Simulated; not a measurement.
**Exchange and kinetic functionals tested on atomic densities: Rf⁴⁺, Cs⁺, Am²⁺, Cd, Np⁸³⁺, Eu**

An exercise on one series of results from a longer session: the logs are not shown, and one member is left open.

The numbers are computed with a radial shooting solver on a logarithmic mesh, Libxc functionals (non-relativistic Kohn-Sham, PBE, spin-polarised, spherical densities, point nucleus; open shells are filled with parallel spins first), except any that are marked as measured or tabulated.

## The atom as given

* species: Rf⁴⁺ ([Rn] 5f14), Cs⁺ ([Xe]), Am²⁺ ([Rn] 5f7), Cd ([Kr] 4d10 5s2), Np⁸³⁺ ([Ne]), Eu ([Xe] 4f7 6s2)

The first run:

The run's settings:

```text
Z 104
configuration [Rn] 5f14
relativity non-relativistic
functional pbe,pbe
spin polarised
nucleus point
```

Among the steps run: Rf⁴⁺, [Rn] 5f14.

One of the session's tables, all rows but one given; the rest of the session is left out.

It belongs to the step «Rf⁴⁺, [Rn] 5f14». From the orbitals of this run (lengths in bohr):

| level | <r> | outermost maximum (interpolated) | 90 % within | nodes |
| --- | --- | --- | --- | --- |
| 4d | 0.3015 | 0.281 | 0.442 | 1 |
| 4f | 0.2813 | 0.233 | 0.428 | 0 |
| 5s | ? | ? | ? | ? |
| 5p | 0.6425 | 0.609 | 0.910 | 3 |
| 5d | 0.6930 | 0.637 | 1.00 | 2 |
| 6s | 1.382 | 1.27 | 1.96 | 5 |
| 5f | 0.8764 | 0.716 | 1.35 | 1 |
| 6p | 1.523 | 1.37 | 2.18 | 4 |

**Question.** Estimate the row for 5s.

**Answer.** <r>: 0.6231; outermost maximum (interpolated): 0.597; 90 % within: 0.875; nodes: 4. In the column «<r>» it lies between 4d (0.3015) and 5p (0.6425).

Time and hardware: 6 timed runs behind this took 0.06 to 0.27 s of wall time each (median 0.17 s), on one thread (processor not recorded).
